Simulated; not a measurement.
This script for a ladder of methods at one geometry of CH5BOSi, SMILES O[SiH]1BC1 with the DFT code, driven from Python holds a mistake.

Script `ch5bosi.py`:
```python
"""CH5BOSi at several levels of theory."""

import warnings

import dft as az


def main() -> None:
    warnings.simplefilter("ignore", az.DeckWarning)

    geometry_ang = [
        ("O", (-0.6397, 0.7069, -1.7074)),
        ("Si", (-0.2447, 0.7558, -0.0637)),
        ("B", (1.138, -0.6932, 0.1867)),
        ("C", (-0.2269, -0.8135, 0.7442)),
        ("H", (-1.3499, 1.4749, -1.8171)),
        ("H", (0.3485, 2.0002, 0.4943)),
        ("H", (2.2805, -1.1316, 0.0338)),
        ("H", (-0.86, -1.5798, 0.2152)),
        ("H", (-0.6397, 0.7069, -1.7074)),
    ]
    ch5bosi = az.Crystal.molecule()
    for symbol, xyz in geometry_ang:
        ch5bosi = ch5bosi.atom(symbol, xyz)

    calc = ch5bosi.calculation().basis(gaussian="cc-pVDZ")

    methods = ["mp2", "ccsd", "ccsd_t"]
    batch = az.Session.batch([calc.correlation(m).input() for m in methods])
    reports = sorted(batch.plan().execute().molecular_reports, key=lambda each: each["member"])
    print(f"Hartree-Fock reference {reports[0]['reference_energy_ev'] / 27.211386246:.6f} Ha")
    best = reports[-1]["free_energy_ev"] - reports[-1]["reference_energy_ev"]
    for method, each in zip(methods, reports):
        gained = each["free_energy_ev"] - each["reference_energy_ev"]
        print(f"{method:8s} total {each['free_energy_ev'] / 27.211386246:.6f} Ha  correlation {gained:9.4f} eV  ({100 * gained / best:.1f} % of the last)")


if __name__ == "__main__":
    main()
```

```console
$ python ch5bosi.py
Traceback (most recent call last):
  File "ch5bosi.py", line 39, in <module>
    main()
    ~~~~^^
  File "ch5bosi.py", line 29, in main
    batch = az.Session.batch([calc.correlation(m).input() for m in methods])
dft.GaussianBasisError: member 0 of the batch: two nuclei lie on one point
```

What is wrong, and how is it mended?

The correction:

```diff
--- before
+++ after
@@ -19,3 +19,3 @@
         ("H", (-0.86, -1.5798, 0.2152)),
-        ("H", (-0.6397, 0.7069, -1.7074)),
+        ("H", (-0.3573, -0.766, 1.8968)),
     ]
```

After the fix:

Running `python ch5bosi.py` prints:
```text
Hartree-Fock reference -429.151631 Ha
mp2      total -429.664046 Ha  correlation  -13.9435 eV  (89.6 % of the last)
ccsd     total -429.706112 Ha  correlation  -15.0882 eV  (96.9 % of the last)
ccsd_t   total -429.723557 Ha  correlation  -15.5629 eV  (100.0 % of the last)
```

Notes:
- Total energies depend on the basis set; only differences at equal settings carry meaning.
- The geometry is a force-field or estimated start, not a minimum of this method, and the basis set is short of its limit. A lower total doesn't mark the better method: functionals have no common bound, and MP2 and coupled cluster aren't variational.
- Inner cores stay frozen, so this is valence correlation.
- For Al to Cl the sets with a tight d function, cc-pV(X+d)Z, are usual.
